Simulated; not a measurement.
# CaLa: further runs on a relaxed guess, part 2 of 3

This session takes a relaxed cell of CaLa and sets out to compute bands, density of states and charges, tighten the relaxation, test it by its phonons and see how the gap depends on the functional.

DFT PBE, scalar-relativistic, plane waves, PAW.

## (4) Force constants and dispersion

input.yaml

```yaml
crystal:
  lattice:
    - [4.3057432191, 0.0, 0.0]
    - [0.0, 4.3057432191, 0.0]
    - [0.0, 0.0, 4.3057432191]
  atoms:
    - { symbol: Ca, position: [0.0, 0.0, 0.0] }
    - { symbol: La, position: [0.5, 0.5, 0.5] }
basis:
  ecutwfc: 420
kpoints:
  mp_grid: { grid: [14, 14, 14] }
hamiltonian:
  xc: pbe
scf:
  occupations: { method: fermi_dirac, width: 0.15 }
output:
  eigenvalues: true
phonons:
  method: dfpt
  eigenvectors: true
  qmesh: [2, 2, 2]
  temperatures: { t_max: 1000, t_step: 100 }
  qpath:
    path:
      - [[0.0, 0.0, 0.0], [0.0, 0.5, 0.0], [0.5, 0.5, 0.0], [0.0, 0.0, 0.0], [0.5, 0.5, 0.5], [0.0, 0.5, 0.0]]
      - [[0.5, 0.5, 0.5], [0.5, 0.5, 0.0]]
    npoints: 8
```

On the command line:

```console
dft run input.yaml --threads 1 --pin off --max-ram 2048MiB --backend cpu --events-out ev --progress --plain --runs-dir out
```

Log:

```text
Warning: RAYON_NUM_THREADS=1 ignored (pool sized by the plan → 1); use --threads N
band count auto-derived: 16 (N_el = 21.0; filled up to band 11; 15 by the electrons, moments and atoms)
Engine: dft, aarch64-unknown-linux-gnu
Pseudopotentials: kind: paw
Pseudopotential: Ca, paw, valence charge 10, recommended cutoff 420 eV (normal), Ca.paw
Pseudopotential: La, paw, valence charge 11, recommended cutoff 420 eV (normal), La.paw
Functional definition: PBE
  parameter kappa = 0.804
  parameter beta = 0.06672455060314922
  exchange = pbe_x(kappa = kappa, mu = beta*pi^2/3)
  correlation = pbe_c(beta = beta)
Crystal: 2 atoms, lattice volume = 79.826 Å³
Basis set: ecut = 420 eV, 1551 PW (Γ), exchange–correlation on 60×60×60 points (8 copies of the dense FFT grid, shifted against one another)
Bands: 16, of which v1, the nominal top of the filled ones, is band 11 counted from 1 (10 counted from 0)
Symmetry: 48 space group operations
k-points: 120 of 2744
Non-local potential: Ca, projectors of the file, l = 0: 3, l = 1: 2, l = 2: 2
Non-local potential: La, projectors of the file, l = 0: 3, l = 1: 2, l = 2: 2, l = 3: 3
PAW form: soft (Blöchl's): semilocal exchange-correlation on the pseudo side does not see the compensation charge
PAW one-centre angular grid: Ca, 110 points (default); XC on 64 Gauss nodes
PAW one-centre angular grid: La, 590 points (default); XC on 64 Gauss nodes
Initial density: superposition of atomic densities (neutral atoms: chi_scale 0, normalization atom), corrected by the library's trained network
Initial wavefunctions: pseudopotential atomic-orbital guess
Functional: x = pbe(κ = 0.804, μ = 0.2195149727645171), c = pbe(β = 0.06672455060314922)
SCF iter   1: F=—  HF=-8066.864403 eV  |F-HF|=—  |Δ(HF+E_count)|=         —  Δρ=1.53e-3  dr2=1.03e-3  ethr=1.77e-3  ⟨swp⟩=10.2  Hψ=46212  notcnv=0  defer=54
automatic band count: the SCF goes on with 21 bands, as 16 were too few: they end inside the smearing window of the response
automatic band count: the SCF goes on with 31 bands, as 21 were too few: they end inside the smearing window of the response
preconditioner: auto → Kerker (q_TF=auto, 2.184 Å⁻¹)  [metal: Δε(μ)=0.016 eV  Ē_g=4.571 eV  σ=0.150 eV  W_gap=0.03  n_scr=18 (ndim 8)  ℏωp=9.3 eV  f_vac=0.000  D(μ)=3.00/eV (n_scr^D=26)]
SCF iter   2: F=—  HF=-8066.866607 eV  |F-HF|=—  |Δ(HF+E_count)|=   2.20e-3  Δρ=9.48e-4  dr2=5.97e-4  ethr=4.90e-6  ⟨swp⟩=2.2  Hψ=5782  notcnv=0  defer=51
SCF iter   3: F=—  HF=-8066.867312 eV  |F-HF|=—  |Δ(HF+E_count)|=   7.04e-4  Δρ=3.37e-4  dr2=7.68e-5  ethr=2.84e-6  ⟨swp⟩=2.3  Hψ=4423  notcnv=0  defer=51
SCF iter   4: F=—  HF=-8066.867386 eV  |F-HF|=—  |Δ(HF+E_count)|=   7.45e-5  Δρ=6.39e-5  dr2=2.92e-6  ethr=3.66e-7  ⟨swp⟩=2.5  Hψ=4970  notcnv=0  defer=51
SCF iter   5: F=—  HF=-8066.867387 eV  |F-HF|=—  |Δ(HF+E_count)|=   6.27e-7  Δρ=2.52e-5  dr2=4.91e-7  ethr=1.39e-8  ⟨swp⟩=2.2  Hψ=4850  notcnv=0  defer=51
SCF iter   6: F=—  HF=-8066.867387 eV  |F-HF|=—  |Δ(HF+E_count)|=   5.87e-7  Δρ=4.05e-6  dr2=1.61e-8  ethr=2.34e-9  ⟨swp⟩=2.1  Hψ=3991  notcnv=0  defer=51
SCF iter   7: F=—  HF=-8066.867387 eV  |F-HF|=—  |Δ(HF+E_count)|=   4.83e-9  Δρ=7.48e-7  dr2=5.29e-10  ethr=7.68e-11  ⟨swp⟩=2.3  Hψ=4680  notcnv=0  defer=51
SCF iter   8: F=—  HF=-8066.867387 eV  |F-HF|=—  |Δ(HF+E_count)|=  7.55e-11  Δρ=1.97e-7  dr2=2.11e-11  ethr=2.52e-12  ⟨swp⟩=2.2  Hψ=4657  notcnv=0  defer=51
SCF iter   9: F=-8066.867387 eV  HF=-8066.867387 eV  |F-HF|=2.73e-12  |Δ(HF+E_count)|=  1.27e-11  Δρ=2.53e-8  dr2=4.17e-13  ethr=1.00e-12  ⟨swp⟩=9.7  Hψ=13614  notcnv=0
SCF 1 converged in 9 iterations: F = -8066.867387 eV  dr2 = 4.17e-13
phonons: the bands overlap, so this run is a metal and interpolates without the dipole-dipole term. If the crystal is really an insulator or semiconductor, its LO-TO splitting is missing
NSCF: frozen V_eff on 120 k-points
NSCF: frozen V_eff on 288 k-points
DFPT response loops at q = (0, 0, 0) (fractional): preconditioner auto → Kerker (q_TF=auto, 2.184 Å⁻¹) (partly filled bands, converged f_vac=0.000); β = 1.00, the filter's whole step (`scf.mixing.beta` (0.50) is not read by the response loops under this deck's `scf.mixing.preconditioner`; to damp them name `kerker` or `kerker_dos`, under which they read `scf.mixing.beta`, and type it under 1.00, their step now; both keys bind the ground state too); Broyden in place of MSR1
NSCF: frozen V_eff on 1024 k-points
DFPT response loops at q = (0, 0, -0.5) (fractional): mixed as the last ones told, above
phonons.qmesh, q = [0.0000, 0.0000, -0.5000]: its response loops start from zero, take more passes and end by a threshold: the memory limit or budget leaves too little room for the subspace of the ground state's own states beside the solves, or none could be made (phonons.method)
NSCF: frozen V_eff on 1024 k-points
DFPT response loops at q = (0, -0.5, -0.5) (fractional): mixed as the last ones told, above
phonons.qmesh, q = [0.0000, -0.5000, -0.5000]: its response loops start from zero, take more passes and end by a threshold: the memory limit or budget leaves too little room for the subspace of the ground state's own states beside the solves, or none could be made (phonons.method)
```

Wall time 17 min (1 thread of Arm Neoverse V1, shared host).

The run hit its time limit, so its numbers aren't used.

## (5) Zone-centre modes

input.yaml, as its differences from that of step 4:

```diff
@@ -21,8 +21 @@
   eigenvectors: true
-  qmesh: [2, 2, 2]
-  temperatures: { t_max: 1000, t_step: 100 }
-  qpath:
-    path:
-      - [[0.0, 0.0, 0.0], [0.0, 0.5, 0.0], [0.5, 0.5, 0.0], [0.0, 0.0, 0.0], [0.5, 0.5, 0.5], [0.0, 0.5, 0.0]]
-      - [[0.5, 0.5, 0.5], [0.5, 0.5, 0.0]]
-    npoints: 8
```

On the command line:

```console
dft run input.yaml --threads 1 --pin off --max-ram 2048MiB --backend cpu --events-out ev --progress --plain --runs-dir out
```

Log:

```text
Warning: RAYON_NUM_THREADS=1 ignored (pool sized by the plan → 1); use --threads N
band count auto-derived: 16 (N_el = 21.0; filled up to band 11; 15 by the electrons, moments and atoms)
[... 9 set-up lines as earlier in the session ...]
Crystal: 2 atoms, lattice volume = 79.826 Å³
Basis set: ecut = 420 eV, 1551 PW (Γ), exchange–correlation on 60×60×60 points (8 copies of the dense FFT grid, shifted against one another)
Bands: 16, of which v1, the nominal top of the filled ones, is band 11 counted from 1 (10 counted from 0)
[... 1 set-up line as earlier in the session ...]
k-points: 288 of 2744 (irreducible under 8 space group operations, time reversal used)
[... 8 set-up lines as earlier in the session ...]
SCF iter   1: F=—  HF=-8066.864414 eV  |F-HF|=—  |Δ(HF+E_count)|=         —  Δρ=1.53e-3  dr2=1.03e-3  ethr=1.77e-3  ⟨swp⟩=10.2  Hψ=111428  notcnv=0  defer=134
automatic band count: the SCF goes on with 21 bands, as 16 were too few: they end inside the smearing window of the response
automatic band count: the SCF goes on with 31 bands, as 21 were too few: they end inside the smearing window of the response
preconditioner: auto → Kerker (q_TF=auto, 2.184 Å⁻¹)  [metal: Δε(μ)=0.016 eV  Ē_g=4.571 eV  σ=0.150 eV  W_gap=0.03  n_scr=18 (ndim 8)  ℏωp=9.3 eV  f_vac=0.000  D(μ)=3.00/eV (n_scr^D=26)]
SCF iter   2: F=—  HF=-8066.866606 eV  |F-HF|=—  |Δ(HF+E_count)|=   2.19e-3  Δρ=9.47e-4  dr2=5.91e-4  ethr=4.90e-6  ⟨swp⟩=2.2  Hψ=13877  notcnv=0  defer=131
SCF iter   3: F=—  HF=-8066.867330 eV  |F-HF|=—  |Δ(HF+E_count)|=   7.24e-4  Δρ=3.10e-4  dr2=6.41e-5  ethr=2.82e-6  ⟨swp⟩=2.5  Hψ=11032  notcnv=0  defer=131
SCF iter   4: F=—  HF=-8066.867386 eV  |F-HF|=—  |Δ(HF+E_count)|=   5.59e-5  Δρ=6.60e-5  dr2=3.33e-6  ethr=3.05e-7  ⟨swp⟩=2.8  Hψ=13180  notcnv=0  defer=131
SCF iter   5: F=—  HF=-8066.867387 eV  |F-HF|=—  |Δ(HF+E_count)|=   6.94e-7  Δρ=2.69e-5  dr2=6.21e-7  ethr=1.58e-8  ⟨swp⟩=2.0  Hψ=10781  notcnv=0  defer=131
SCF iter   6: F=—  HF=-8066.867387 eV  |F-HF|=—  |Δ(HF+E_count)|=   7.51e-7  Δρ=4.40e-6  dr2=2.20e-8  ethr=2.96e-9  ⟨swp⟩=2.2  Hψ=9519  notcnv=0  defer=131
SCF iter   7: F=—  HF=-8066.867387 eV  |F-HF|=—  |Δ(HF+E_count)|=   4.11e-9  Δρ=7.95e-7  dr2=7.11e-10  ethr=1.05e-10  ⟨swp⟩=2.4  Hψ=11177  notcnv=0  defer=131
SCF iter   8: F=—  HF=-8066.867387 eV  |F-HF|=—  |Δ(HF+E_count)|=  6.64e-11  Δρ=1.96e-7  dr2=2.07e-11  ethr=3.38e-12  ⟨swp⟩=2.2  Hψ=11068  notcnv=0  defer=131
SCF iter   9: F=-8066.867387 eV  HF=-8066.867387 eV  |F-HF|=1.82e-12  |Δ(HF+E_count)|=  1.36e-11  Δρ=3.33e-8  dr2=1.48e-12  ethr=1.00e-12  ⟨swp⟩=9.6  Hψ=32856  notcnv=0
SCF 1 converged in 9 iterations: F = -8066.867387 eV  dr2 = 1.48e-12
DFPT response loops at Γ: preconditioner auto → Kerker (q_TF=auto, 2.184 Å⁻¹) (partly filled bands, converged f_vac=0.000); β = 1.00, the filter's whole step (`scf.mixing.beta` (0.50) is not read by the response loops under this deck's `scf.mixing.preconditioner`; to damp them name `kerker` or `kerker_dos`, under which they read `scf.mixing.beta`, and type it under 1.00, their step now; both keys bind the ground state too); Broyden in place of MSR1
the response loops of the zone centre start from zero, take more passes and end by a threshold: the memory limit or budget leaves too little room for the subspace of the ground state's own states beside the solves, or none could be made (phonons.method)
SCF converged after 9 iterations
Free energy (F): -8066.867387 eV
Harris-Foulkes:  -8066.867387 eV  (|F-HF|=1.82e-12)
Internal energy: -8066.638775 eV  (E = F + TS)
E sigma→0 (E₀):  -8066.753081 eV
Entropy (-TS):   -0.228612 eV (-114.306 meV/atom)
Fermi energy:    7.661168 eV
--- Per-component energies (eV) ---
  E_band       = -228.067095
  E_kinetic    = 467.440620
  E_local      = -1190.243293  (includes V_loc(G=0)·N_el)
  E_nonlocal   = 158.464514
  E_hartree    = 389.827509
  E_xc         = -274.494900
  E_vxc        = -315.933083  (∫ρ·V_xc dr)
  E_paw        = -6274.117917  (= ΣΔE_a)
  E_vpaw       = -127.450857  (= ΣTr[D̂ρ^β])
  E_aug_tail   = -0.000006  (compensation charges beyond the density's cutoff)
  E_ewald      = -1343.515302
  E_smearing   = -0.228612  (= −TS)
  E_closure    = 0.000000  (closes the sum)
  Σ components = -8066.867387   (vs F -8066.867387, Δ=0.00e0)
--- Band table (eV; the first three rows and the last of 288) ---
  k-point 0: bands = ["-33.6719", "-25.5182", "-14.6786", "-14.6786", "-14.6786", "-9.0729", "-9.0729", "-9.0729", "4.0178", "6.7873", "6.7873", "9.0133", "9.0133", "9.0133", "9.0411", "9.0411", "9.0411", "9.1177", "9.7373", "9.7373", "9.7373", "11.4051", "11.4051", "12.7181", "12.7181", "12.7181", "13.2181", "13.2181", "13.2181", "17.4993", "17.9984"]
  k-point 1: bands = ["-33.6718", "-25.5177", "-14.6799", "-14.6784", "-14.6784", "-9.0845", "-9.0723", "-9.0723", "4.0779", "6.8174", "6.8261", "9.0048", "9.0062", "9.0062", "9.0295", "9.0404", "9.0404", "9.1056", "9.7188", "9.7188", "9.7746", "11.3297", "11.4371", "12.3095", "12.3095", "12.6744", "13.0439", "13.7038", "13.7038", "17.6826", "17.9453"]
  k-point 2: bands = ["-33.6716", "-25.5162", "-14.6834", "-14.6777", "-14.6777", "-9.1169", "-9.0707", "-9.0707", "4.2537", "6.9066", "6.9292", "8.9770", "8.9852", "8.9852", "8.9961", "9.0404", "9.0404", "9.0766", "9.6643", "9.6643", "9.8783", "11.1232", "11.5278", "11.8127", "11.8127", "12.5482", "12.6377", "14.4304", "14.4304", "17.8427", "17.9883"]
  k-point 287: bands = ["-33.6680", "-25.4841", "-14.7003", "-14.7003", "-14.7003", "-9.2478", "-9.2478", "-9.2478", "7.0826", "7.0826", "7.0826", "8.7810", "8.8921", "8.8921", "8.8921", "9.1530", "9.1530", "9.1530", "9.3511", "9.3511", "9.3511", "11.8917", "11.8917", "11.9687", "11.9687", "12.1720", "14.2193", "15.0973", "15.0973", "15.0973", "16.0053"]
--- Phonons (Γ-DFPT): 2 representative perturbations + reference, on 288 of 2744 k-points (Σ response iterations 14) ---
  k mesh reduced under 8 symmetry operations, with k and −k counted as one. Each operation leaves every solved perturbation unchanged. A smaller set is not used because it would not reduce the number of displacements times k-points to solve
  ASR residual: 1.953e-4 → 0.000e0 eV/Å²; symmetrization residual: 1.917e-6 eV/Å²
  ASR residual per site (eV/Å²): 1.89e-4 1.95e-4
  Γ frequencies (cm⁻¹): 0.00 0.00 0.00 148.63 148.63 148.63
  non-analytic LO–TO correction: not included (Born effective charges unavailable; polar crystals: no LO–TO splitting at Γ)
```

Wall time 4 min (1 thread of Arm Neoverse V1, shared host); peak memory 1.4 GiB.

Optical levels at the zone centre, without the three acoustic modes (i: imaginary):

```csv
cm⁻¹,THz,modes
149,4.46,3
```

Displacements in the lowest optical mode (149 cm⁻¹), eigenvector over the root of the mass, scaled so that the longest move is 1. It is one member of a degenerate level, so its direction within the level is arbitrary.

```csv
atom,x,y,z
Ca1,0.00,0.00,-1.00
La2,0.00,0.00,0.29
```

## (6) The same geometry with r2SCAN

input.yaml

```yaml
crystal:
  lattice:
    - [4.2947222321, 0.0, 0.0]
    - [0.0, 4.2947222321, 0.0]
    - [0.0, 0.0, 4.2947222321]
  atoms:
    - { symbol: Ca, position: [0.0, 0.0, 0.0] }
    - { symbol: La, position: [0.5, 0.5, 0.5] }
basis:
  ecutwfc: 500
kpoints:
  mp_grid: { grid: [14, 14, 14] }
  band_path:
    path:
      - [[0.0, 0.0, 0.0], [0.0, 0.5, 0.0], [0.5, 0.5, 0.0], [0.0, 0.0, 0.0], [0.5, 0.5, 0.5], [0.0, 0.5, 0.0]]
      - [[0.5, 0.5, 0.5], [0.5, 0.5, 0.0]]
    npoints: 14
hamiltonian:
  xc: r2scan
scf:
  occupations: { method: gaussian, width: 0.1 }
  n_extra_bands: 6
output:
  forces: true
  stress: true
  eigenvalues: true
  populations: true
  dos: { projected: true, de: 0.02, nscf_kmesh: { grid: [17, 17, 17] } }
  bader: true
```

On the command line:

```console
dft run input.yaml --threads 1 --pin off --max-ram 2048MiB --backend cpu --events-out ev --progress --plain --runs-dir out
```

Log:

```text
Warning: RAYON_NUM_THREADS=1 ignored (pool sized by the plan → 1); use --threads N
La: projections on atomic orbitals take those of the free atom [Kr 4d10] 4f0 5s2 5p6 5d1 6s2, of charge +0.00 (hamiltonian.pseudopotentials.projection_atoms); the dataset's partial waves leave at most 1.9e-5 of an orbital's norm unspanned inside its sphere
scf.n_extra_bands = 6 over 11 filled bands (N_el = 21.0): the run solves 17 bands
[... 2 set-up lines as earlier in the session ...]
Pseudopotential: Ca, paw, valence charge 10, recommended cutoff 500 eV (meta_gga), Ca.paw
Pseudopotential: La, paw, valence charge 11, recommended cutoff 500 eV (meta_gga), La.paw
Functional definition: r2SCAN
  parameter k0 = 0.174
  parameter k1 = 0.065
  parameter a1 = 4.9479
  exchange = r2scan_x(k0 = k0, k1 = k1, a1 = a1)
  correlation = r2scan_c
Crystal: 2 atoms, lattice volume = 79.215 Å³
Basis set: ecut = 500 eV, 2007 PW (Γ), exchange–correlation on 128×128×128 points (64 copies of the dense FFT grid, shifted against one another)
Bands: 17, of which v1, the nominal top of the filled ones, is band 11 counted from 1 (10 counted from 0)
[... 2 set-up lines as earlier in the session ...]
k-points: 120 of 2744
[... 3 set-up lines as earlier in the session ...]
PAW frozen core: Ca, regenerated for the run's functional (the file was generated under x = pbe(κ = 0.804, μ = 0.2195149727645171), c = pbe(β = 0.06672455060314922))
PAW frozen core: La, regenerated for the run's functional (the file was generated under x = pbe(κ = 0.804, μ = 0.2195149727645171), c = pbe(β = 0.06672455060314922))
PAW one-centre angular grid: Ca, 302 points (default); XC on 160 Gauss nodes
PAW one-centre angular grid: La, 974 points (default); XC on 160 Gauss nodes
[... 2 set-up lines as earlier in the session ...]
Functional: x = r2scan, c = r2scan; τ floored in thin density (d = 2e-4 eV/Å³)
SCF iter   1: F=—  HF=-8086.107780 eV  |F-HF|=—  |Δ(HF+E_count)|=         —  Δρ=6.85e-3  dr2=4.54e-2  dr2_τ=3.29e-3  ethr=1.77e-3  ⟨swp⟩=5.5  Hψ=10879  notcnv=0
preconditioner: auto → Kerker (q_TF=auto, 2.187 Å⁻¹)  [metal: Δε(μ)=0.019 eV  Ē_g=2.624 eV  σ=0.100 eV  W_gap=0.11  n_scr=18 (ndim 8)  ℏωp=9.3 eV  f_vac=0.000  D(μ)=2.35/eV (n_scr^D=18)]
SCF iter   2: F=—  HF=-8086.177064 eV  |F-HF|=—  |Δ(HF+E_count)|=   6.93e-2  Δρ=3.53e-3  dr2=1.34e-2  dr2_τ=4.81e-4  ethr=2.16e-4  ⟨swp⟩=2.6  Hψ=4556  notcnv=0  defer=164
SCF iter   3: F=—  HF=-8086.173807 eV  |F-HF|=—  |Δ(HF+E_count)|=   3.26e-3  Δρ=6.17e-4  dr2=4.72e-4  dr2_τ=3.27e-5  ethr=6.39e-5  ⟨swp⟩=2.8  Hψ=3768  notcnv=0  defer=164
SCF iter   4: F=—  HF=-8086.174051 eV  |F-HF|=—  |Δ(HF+E_count)|=   2.44e-4  Δρ=2.40e-4  dr2=6.28e-5  dr2_τ=5.22e-6  ethr=2.25e-6  ⟨swp⟩=2.2  Hψ=3635  notcnv=0  defer=164
SCF iter   5: F=—  HF=-8086.174058 eV  |F-HF|=—  |Δ(HF+E_count)|=   7.71e-6  Δρ=7.36e-5  dr2=4.83e-6  dr2_τ=1.48e-7  ethr=2.99e-7  ⟨swp⟩=2.6  Hψ=3102  notcnv=0  defer=161
SCF iter   6: F=—  HF=-8086.174063 eV  |F-HF|=—  |Δ(HF+E_count)|=   4.35e-6  Δρ=1.93e-5  dr2=3.86e-7  dr2_τ=1.16e-8  ethr=2.30e-8  ⟨swp⟩=2.4  Hψ=2934  notcnv=0  defer=161
SCF iter   7: F=-8086.174063 eV  HF=-8086.174063 eV  |F-HF|=3.46e-8  |Δ(HF+E_count)|=   3.59e-7  Δρ=6.67e-6  dr2=5.50e-8  dr2_τ=1.00e-9  ethr=4.76e-10  ⟨swp⟩=9.6  Hψ=11945  notcnv=0
SCF 1 converged in 7 iterations: F = -8086.174063 eV  dr2 = 5.50e-8
NSCF: frozen V_eff on 86 k-points
NSCF: frozen V_eff on 165 k-points
SCF converged after 7 iterations
Free energy (F): -8086.174063 eV
Harris-Foulkes:  -8086.174063 eV  (|F-HF|=3.46e-8)
Internal energy: -8086.161859 eV  (E = F + TS)
E sigma→0 (E₀):  -8086.167961 eV
Entropy (-TS):   -0.012204 eV (-6.102 meV/atom)
Fermi energy:    7.775033 eV
--- Per-component energies (eV) ---
  E_band       = -241.255155
  E_kinetic    = 466.960861
  E_local      = -1180.167424  (includes V_loc(G=0)·N_el)
  E_nonlocal   = 155.825101
  E_hartree    = 384.973571
  E_xc         = -266.307267
  E_vxc        = -350.706096  (∫ρ·V_xc dr)
  E_paw        = -6300.331553  (= ΣΔE_a)
  E_vpaw       = -122.891896  (= ΣTr[D̂ρ^β])
  E_aug_tail   = -0.000004  (compensation charges beyond the density's cutoff)
  E_vtau       = 19.777708  (kinetic-family band-sum trace: ∫τ·v_τ [+ j·A + Jᵃ·Aᵃ] dr)
  E_ewald      = -1346.962991
  E_core_change = -0.152153  (= ΣΔE_core)
  E_smearing   = -0.012204  (= −TS)
  E_closure    = 0.000000  (closes the sum)
  Σ components = -8086.174063   (vs F -8086.174063, Δ=0.00e0)
--- Forces (eV/Å), atoms counted from 1 ---
  atom   1  Ca     0.00000000     0.00000000     0.00000000
  atom   2  La     0.00000000     0.00000000     0.00000000
  max |Σ_I F_I| component: 1.21e-29 eV/Å
--- Stress (GPa, compression-positive) ---
        0.332611      -0.000000       0.000000
       -0.000000       0.332611       0.000000
        0.000000       0.000000       0.332611
  P = ⅓ Tr σ = 0.3326 GPa (3.326 kbar)
--- Band table (eV; the first three rows and the last of 120) ---
  k-point 0: bands = ["-35.2926", "-26.5504", "-15.4144", "-15.4144", "-15.4144", "-9.6758", "-9.6758", "-9.6758", "3.9424", "6.7990", "6.7990", "9.4904", "9.4904", "9.4904", "9.5269", "9.5269", "9.5269"]
  k-point 1: bands = ["-35.2926", "-26.5497", "-15.4158", "-15.4142", "-15.4142", "-9.6889", "-9.6751", "-9.6751", "4.0060", "6.8318", "6.8399", "9.4785", "9.4801", "9.4801", "9.5136", "9.5254", "9.5254"]
  k-point 2: bands = ["-35.2923", "-26.5479", "-15.4198", "-15.4135", "-15.4135", "-9.7253", "-9.6732", "-9.6732", "4.1919", "6.9293", "6.9486", "9.4397", "9.4511", "9.4511", "9.4760", "9.5214", "9.5214"]
  k-point 119: bands = ["-35.2882", "-26.5092", "-15.4389", "-15.4389", "-15.4389", "-9.8719", "-9.8719", "-9.8719", "7.1667", "7.1667", "7.1667", "9.2305", "9.2305", "9.2305", "9.2734", "9.6511", "9.6511"]
--- Löwdin populations: 2 sites ---
  site symbol       q [e]
     0     Ca      8.8537
     1     La     11.7527
  spilling = 0.018744 (of n_electrons = 21.000000)
--- Bader charges: 2 sites ---
  site symbol  charge [e]  shift [e] shared [e]
     0     Ca      0.9226     0.0000     0.4923
     1     La     -0.3103     0.0000    -0.4923
  maxima off the nuclei: 3, with 0.6123 electrons
  on the straight line to a nucleus their density falls by 3.9e-3 of itself; PAW files or a low cutoff
  can make one that falls by little (a run on other files and one at a higher cutoff tell): if they did, read the shared
  charge, to which what the maxima have on the atom's side is counted
  estimated error of the sums over rays = 6.9e-4 e
```

It took 54 s on 1 thread of Arm Neoverse V1, shared host; peak memory 0.6 GiB.

Site by site:

```csv
atom,Löwdin electrons
Ca1,8.85
La2,11.75
```

The Löwdin counts miss 0.39 of the 21 electrons, which the atomic orbitals do not span, so they are no charges.

bands.tsv at the labelled points (eV, zero at the Fermi level; the bands nearest the Fermi level):

| point | band 9 | band 10 | band 11 | band 12 | band 13 | band 14 | band 15 |
| --- | --- | --- | --- | --- | --- | --- | --- |
| Γ | -3.83 | -0.98 | -0.98 | 1.72 | 1.72 | 1.72 | 1.75 |
| X | -1.80 | -1.10 | 0.18 | 0.90 | 1.59 | 1.59 | 1.62 |
| M | -1.70 | -0.88 | 0.93 | 0.93 | 0.97 | 0.97 | 1.67 |
| Γ | -3.83 | -0.98 | -0.98 | 1.72 | 1.72 | 1.72 | 1.75 |
| R | -0.61 | -0.61 | -0.61 | 1.46 | 1.46 | 1.46 | 1.50 |
| X | -1.80 | -1.10 | 0.18 | 0.90 | 1.59 | 1.59 | 1.62 |
| R | -0.61 | -0.61 | -0.61 | 1.46 | 1.46 | 1.46 | 1.50 |
| M | -1.70 | -0.88 | 0.93 | 0.93 | 0.97 | 0.97 | 1.67 |

States per cell in windows of 1 eV, from dos.tsv and pdos.tsv (zero at the Fermi level):

| from | to | total | Ca 4s | La 6s | La 5d | La 4f |
| --- | --- | --- | --- | --- | --- | --- |
| -3 | -2 | 0.50 | 0.18 | 0.24 | 0.04 | 0.00 |
| -2 | -1 | 1.41 | 0.41 | 0.30 | 0.62 | 0.00 |
| -1 | 0 | 2.91 | 0.16 | 0.32 | 2.00 | 0.06 |

The solved bands begin to run out at 1.6 eV, so nothing above is shown.

Below -3 eV lie 16 or so more states.

[end of part 2 of 3]
